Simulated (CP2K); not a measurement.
# SnSiH6O (SMILES [SiH3][O][SnH3]): AM1

Aim: the vertical electron affinity of SnSiH6O at AM1, from 2 runs. 

The calculation is run with CP2K 2026.2.

3 further runs of the same task are left out: 3 set aside as unsound or not needed.

### 1 The molecule

SnSiH6O: 9 atoms, total charge 0, spin state singlet. SMILES: `[SiH3][O][SnH3]`. The coordinates come from a PBE0-D4/def2-TZVP relaxation.

Bond lengths: Si1–O2 1.627 Å, O2–Sn3 1.963 Å, Si1–H4 1.492 Å, Si1–H5 1.486 Å, Si1–H6 1.492 Å, Sn3–H7 1.699 Å, Sn3–H8 1.705 Å, Sn3–H9 1.705 Å. Some angles: Si1–O2–Sn3 136.6°, O2–Si1–H4 111.4°, O2–Si1–H5 109.0°, O2–Si1–H6 111.4°, O2–Sn3–H7 103.7°, O2–Sn3–H8 106.7°, O2–Sn3–H9 106.7°, H4–Si1–H5 108.8°, H4–Si1–H6 107.4°, H5–Si1–H6 108.8°.

### 2 Energy and gradient at AM1

molecule.xyz reads:

```xyz
9

Si    -0.707500     1.106300    -0.961800
O      0.549600     0.232700    -0.411000
Sn     0.837100    -1.145700     0.956400
H     -1.786000     0.228100    -1.502000
H     -0.233000     2.004100    -2.046400
H     -1.309600     1.937400     0.121200
H      2.493700    -1.499800     0.829900
H     -0.166000    -2.460900     0.544700
H      0.410100    -0.448400     2.452000
```

job.py reads:

```python
import numpy as np
from ase.io import read
from ase.calculators.cp2k import CP2K

atoms = read("molecule.xyz")
atoms.set_cell([20.3, 20.5, 20.5])
atoms.center()
cp2k_input = """
&FORCE_EVAL
  METHOD QUICKSTEP
  &DFT
    &QS
      METHOD AM1
      EPS_DEFAULT 1.0E-10
      &SE
        &COULOMB
          CUTOFF [angstrom] 50
          RC_RANGE [angstrom] 0
        &END COULOMB
        &EXCHANGE
          CUTOFF [angstrom] 50
          RC_RANGE [angstrom] 0
        &END EXCHANGE
      &END SE
    &END QS
    # cluster boundary conditions
    &POISSON
      PERIODIC NONE
      POISSON_SOLVER ANALYTIC
    &END POISSON
    # SCF settings
    &SCF
      SCF_GUESS ATOMIC
      EPS_SCF 1.0E-06
      MAX_SCF 50
      &OT
        MINIMIZER DIIS
        PRECONDITIONER FULL_ALL
      &END OT
      &OUTER_SCF
        EPS_SCF 1.0E-06
        MAX_SCF 8
      &END OUTER_SCF
    &END SCF
    &PRINT
      &MOMENTS
        PERIODIC F
        REFERENCE COM
        MAX_MOMENT 1
      &END MOMENTS
      &MO_CUBES
        NLUMO 5
        NHOMO -1
        WRITE_CUBE F
      &END MO_CUBES
      &HIRSHFELD OFF
      &END HIRSHFELD
    &END PRINT
  &END DFT
  # structure
  &SUBSYS
  &END SUBSYS
&END FORCE_EVAL
"""
calc = CP2K(command="cp2k.psmp -s", label="mol", inp=cp2k_input, basis_set=None, basis_set_file=None, potential_file=None, pseudo_potential=None, xc=None, cutoff=None, max_scf=None, charge=None, uks=False,
            force_eval_method=None, print_level="LOW", poisson_solver=None, stress_tensor=False)
atoms.calc = calc
e = atoms.get_potential_energy()
f = atoms.get_forces()
print(f"energy = {e:.6f} eV")
print("forces (eV/angstrom):")
for s, v in zip(atoms.get_chemical_symbols(), f):
    print(f"{s:2s} {v[0]:10.5f} {v[1]:10.5f} {v[2]:10.5f}")
```

Started as:

```
$ OMP_NUM_THREADS=1 python job.py
```

Log:

```text
energy = -568.381240 eV
forces (eV/angstrom):
Si   -3.22503    2.27263   -1.44683
O     2.49814   -0.71025    0.01441
Sn    0.49444   -1.91755    1.87484
H     0.34076    0.37176    0.17438
H    -0.19458   -0.25346    0.32391
H     0.16269   -0.26707   -0.43191
H    -1.01013    0.17015    0.12520
H     0.65221    0.81393    0.29619
H     0.28150   -0.48015   -0.93020
```

mol.out:

```text
CP2K| version string:                                       CP2K version 2026.2
 CP2K| Input file name                                                   mol.inp

 GLOBAL| Basis set file name                                           BASIS_SET
 GLOBAL| Potential file name                                           POTENTIAL
 GLOBAL| Coordinate file name                                      __STD_INPUT__
 GLOBAL| Method name                                                        CP2K
 GLOBAL| Project name                                                        mol
 GLOBAL| Run type                                                   ENERGY_FORCE
 GLOBAL| FFT library                                                       FFTW3
 GLOBAL| Diagonalization library                                       ScaLAPACK
 GLOBAL| Global print level                                                  LOW
 GLOBAL| Total number of message passing processes                             1
 GLOBAL| Number of threads for this process                                    1
 GLOBAL| CPU model name                                                  UNKNOWN

 GENERATE|  Preliminary Number of Bonds generated:                             0
 GENERATE|  Achieved consistency in connectivity generation.

 *** WARNING in qs_kind_types.F:2264 :: Information provided in the input ***
 *** file regarding BASIS for KIND <Si> will be ignored!                  ***

 *** WARNING in qs_kind_types.F:2264 :: Information provided in the input ***
 *** file regarding BASIS for KIND <O> will be ignored!                   ***

 *** WARNING in qs_kind_types.F:2264 :: Information provided in the input ***
 *** file regarding BASIS for KIND <Sn> will be ignored!                  ***

 *** WARNING in qs_kind_types.F:2264 :: Information provided in the input ***
 *** file regarding BASIS for KIND <H> will be ignored!                   ***

                                   2008 - 2015

 SEMIEMPIRICAL|                             Coulomb Integral cutoff/taper values
 SEMIEMPIRICAL| Cutoff [a.u.]                                             94.486
 SEMIEMPIRICAL| Taper  [a.u.]                                             94.486
 SEMIEMPIRICAL| Range  [a.u.]                                              0.000

 SEMIEMPIRICAL|                            Exchange Integral cutoff/taper values
 SEMIEMPIRICAL| Cutoff [a.u.]                                             94.486
 SEMIEMPIRICAL| Taper  [a.u.]                                             94.486
 SEMIEMPIRICAL| Range  [a.u.]                                              0.000

 TOTAL NUMBERS AND MAXIMUM NUMBERS

  Total number of            - Atomic kinds:                                   4
                             - Atoms:                                          9
                             - Shell sets:                                    12
                             - Shells:                                        12
                             - Primitive Cartesian functions:                 72
                             - Cartesian basis functions:                     18
                             - Spherical basis functions:                     18

  Maximum angular momentum of the orbital basis functions:                     1

 SCF PARAMETERS         Density guess:                                    ATOMIC
                        --------------------------------------------------------
                        max_scf:                                              50
                        max_scf_history:                                       0
                        max_diis:                                              4
                        --------------------------------------------------------
                        eps_scf:                                        1.00E-06
                        eps_scf_history:                                0.00E+00
                        eps_diis:                                       0.00E+00
                        eps_eigval:                                     1.00E-05
                        --------------------------------------------------------
                        level_shift [a.u.]:                             0.000000
                        --------------------------------------------------------
                        Outer loop SCF in use
                        No variables optimised in outer loop
                        eps_scf                                         1.00E-06
                        max_scf                                                8
                        No outer loop optimization
                        step_size                                       5.00E-01

 Extrapolation method: initial_guess

 Number of electrons:                                                         20
 Number of occupied orbitals:                                                 10
 Number of molecular orbitals:                                                10

 Number of orbital functions:                                                 18
 Number of independent orbital functions:                                     18

 SCF WAVEFUNCTION OPTIMIZATION

  ----------------------------------- OT ---------------------------------------
  Minimizer      : DIIS                : direct inversion
                                         in the iterative subspace
                                         using   7 DIIS vectors
                                         safer DIIS on
  Preconditioner : FULL_ALL            : diagonalization, state selective
  Precond_solver : DEFAULT
  stepsize       :    0.15000000                  energy_gap     :    0.08000000
  eps_taylor     :   0.10000E-15                  max_taylor     :             4
  ----------------------------------- OT ---------------------------------------

  Step     Update method      Time    Convergence         Total energy    Change
  ------------------------------------------------------------------------------
     1 OT DIIS     0.15E+00    0.0     0.33528318       -17.8774191950 -1.79E+01
     2 OT DIIS     0.15E+00    0.0     0.42488953       -18.6302774098 -7.53E-01
     3 OT DIIS     0.15E+00    0.0     0.19116478       -19.7963077460 -1.17E+00
     4 OT DIIS     0.15E+00    0.0     0.12487650       -20.1770319000 -3.81E-01
     5 OT DIIS     0.15E+00    0.0     0.09026935       -20.3783953462 -2.01E-01
     6 OT DIIS     0.15E+00    0.0     0.08502875       -20.5112097093 -1.33E-01
     7 OT SD       0.15E+00    0.0     0.09078403       -20.5889867893 -7.78E-02
     8 OT DIIS     0.15E+00    0.0     0.06721150       -20.7353927987 -1.46E-01
     9 OT DIIS     0.15E+00    0.0     0.10837482       -20.6316885014  1.04E-01
    10 OT DIIS     0.15E+00    0.0     0.11117396       -20.6714982100 -3.98E-02
    11 OT SD       0.15E+00    0.0     0.10665060       -20.6784033260 -6.91E-03
    12 OT DIIS     0.15E+00    0.0     0.08012336       -20.7792656093 -1.01E-01
    13 OT DIIS     0.15E+00    0.0     0.04953051       -20.8283071327 -4.90E-02
    14 OT DIIS     0.15E+00    0.0     0.02324582       -20.8580275745 -2.97E-02
    15 OT DIIS     0.15E+00    0.0     0.02140385       -20.8599372168 -1.91E-03
    16 OT DIIS     0.15E+00    0.0     0.01405298       -20.8706330748 -1.07E-02
    17 OT DIIS     0.15E+00    0.0     0.01035363       -20.8763890097 -5.76E-03
    18 OT DIIS     0.15E+00    0.0     0.00815903       -20.8790513880 -2.66E-03
    19 OT DIIS     0.15E+00    0.0     0.00635748       -20.8819685169 -2.92E-03
    20 OT DIIS     0.15E+00    0.0     0.00586793       -20.8829662600 -9.98E-04
    21 OT DIIS     0.15E+00    0.0     0.00419002       -20.8845978612 -1.63E-03
    22 OT DIIS     0.15E+00    0.0     0.00333629       -20.8854256736 -8.28E-04
    23 OT DIIS     0.15E+00    0.0     0.00315281       -20.8857621541 -3.36E-04
    24 OT DIIS     0.15E+00    0.0     0.00250795       -20.8861065025 -3.44E-04
    25 OT DIIS     0.15E+00    0.0     0.00207975       -20.8864179234 -3.11E-04
    26 OT DIIS     0.15E+00    0.0     0.00179933       -20.8865820582 -1.64E-04
    27 OT DIIS     0.15E+00    0.0     0.00161081       -20.8867420524 -1.60E-04
[... 10 lines of this table left out ...]
    38 OT DIIS     0.15E+00    0.0     0.00045620       -20.8875956359 -3.74E-05
    39 OT DIIS     0.15E+00    0.0     0.00040947       -20.8876051819 -9.55E-06
    40 OT DIIS     0.15E+00    0.0     0.00031959       -20.8876161336 -1.10E-05
    41 OT DIIS     0.15E+00    0.0     0.00030872       -20.8876213753 -5.24E-06
    42 OT DIIS     0.15E+00    0.0     0.00020877       -20.8876237824 -2.41E-06
    43 OT DIIS     0.15E+00    0.0     0.00019464       -20.8876241873 -4.05E-07
    44 OT DIIS     0.15E+00    0.0     0.00011619       -20.8876258207 -1.63E-06
    45 OT DIIS     0.15E+00    0.0     0.00011350       -20.8876262438 -4.23E-07
    46 OT DIIS     0.15E+00    0.0     0.00008631       -20.8876265320 -2.88E-07
    47 OT DIIS     0.15E+00    0.0     0.00007866       -20.8876266805 -1.49E-07
    48 OT DIIS     0.15E+00    0.0     0.00005864       -20.8876268278 -1.47E-07
    49 OT DIIS     0.15E+00    0.0     0.00005142       -20.8876269450 -1.17E-07
    50 OT DIIS     0.15E+00    0.0     0.00003947       -20.8876270047 -5.97E-08

  Leaving inner SCF loop after reaching    50 steps.

  Core-core repulsion energy [eV]:                            888.43254352199563
  Core Hamiltonian energy [eV]:                              -888.09097994789806
  Two-electron integral energy [eV]:                        -1137.44559970126102
  Electronic energy [eV]:                                   -1456.81377979852846

  Total energy [eV]:                                         -568.38123627653295

  Atomic reference energy [eV]:                               568.13856172433418
  Heat of formation [kcal/mol]:                                -5.59620856195060

  outer SCF iter =    1 RMS gradient =   0.39E-04 energy =        -20.8876270047

  ----------------------------------- OT ---------------------------------------
  Minimizer      : DIIS                : direct inversion
                                         in the iterative subspace
                                         using   7 DIIS vectors
                                         safer DIIS on
  Preconditioner : FULL_ALL            : diagonalization, state selective
  Precond_solver : DEFAULT
  stepsize       :    0.15000000                  energy_gap     :    0.08000000
  eps_taylor     :   0.10000E-15                  max_taylor     :             4
  ----------------------------------- OT ---------------------------------------

  Step     Update method      Time    Convergence         Total energy    Change
  ------------------------------------------------------------------------------
     1 OT DIIS     0.15E+00    0.0     0.00004902       -20.8876270705 -6.58E-08
     2 OT DIIS     0.15E+00    0.0     0.00003006       -20.8876271227 -5.22E-08
     3 OT DIIS     0.15E+00    0.0     0.00000499       -20.8876271549 -3.22E-08
     4 OT DIIS     0.15E+00    0.0     0.00000129       -20.8876271560 -1.07E-09
     5 OT DIIS     0.15E+00    0.0     0.00000035       -20.8876271561 -8.02E-11

  *** SCF run converged in     5 steps ***

  Core-core repulsion energy [eV]:                            888.43254352199563
  Core Hamiltonian energy [eV]:                              -888.10318260556630
  Two-electron integral energy [eV]:                        -1137.42120262520098
  Electronic energy [eV]:                                   -1456.81378391816679

  Total energy [eV]:                                         -568.38124039617117

  Atomic reference energy [eV]:                               568.13856172433418
  Heat of formation [kcal/mol]:                                -5.59630356307313

  outer SCF iter =    2 RMS gradient =   0.35E-06 energy =        -20.8876271561
  outer SCF loop converged in   2 iterations or   55 steps

 SE_DIPOLE| Dipole type                                             non-periodic
 SE_DIPOLE| Moment [a.u.]          -0.06270697       0.59469828      -0.60776062
 SE_DIPOLE| Moment [Debye]         -0.15938520       1.51157211      -1.54477327
 SE_DIPOLE| Derivative [a.u.]       0.00000000       0.00000000       0.00000000

 *** WARNING in qs_scf_post_se.F:140 :: Printing of MO cube files not ***
 *** implemented for Semi-Empirical method.                           ***

 ENERGY| Total FORCE_EVAL ( QS ) energy [hartree]            -20.887627156065495

 -------------------------------------------------------------------------------
 -                                                                             -
 -                                T I M I N G                                  -
 -                                                                             -
 -------------------------------------------------------------------------------
 SUBROUTINE                       CALLS  ASD         SELF TIME        TOTAL TIME
                                MAXIMUM       AVERAGE  MAXIMUM  AVERAGE  MAXIMUM
 CP2K                                 1  1.0    0.043    0.043    0.520    0.520
 qs_forces                            1  2.0    0.000    0.000    0.465    0.465
 qs_energies                          1  3.0    0.000    0.000    0.462    0.462
 scf_env_do_scf                       1  4.0    0.000    0.000    0.459    0.459
 scf_env_do_scf_inner_loop           55  5.0    0.033    0.033    0.449    0.449
 qs_scf_new_mos                      55  6.0    0.000    0.000    0.379    0.379
 qs_scf_loop_do_ot                   55  7.0    0.000    0.000    0.379    0.379
 ot_scf_mini                         55  8.0    0.001    0.001    0.361    0.361
 dbcsr_multiply_generic            1186 11.3    0.020    0.020    0.327    0.327
 ot_mini                             55  9.0    0.000    0.000    0.249    0.249
 qs_ot_get_derivative                55 10.0    0.000    0.000    0.191    0.191
 qs_ot_get_derivative_diag           49 11.0    0.001    0.001    0.138    0.138
 make_m2s                          2372 12.3    0.009    0.009    0.134    0.134
 multiply_cannon                   1186 12.3    0.057    0.057    0.093    0.093
 qs_ot_get_p                         57  8.9    0.000    0.000    0.082    0.082
 -------------------------------------------------------------------------------

 -------------------------------------------------------------------------------
```

Wall time 1.4 s (1 thread of Arm Neoverse V1, shared host).

(Part 1 of 2 ends here.)
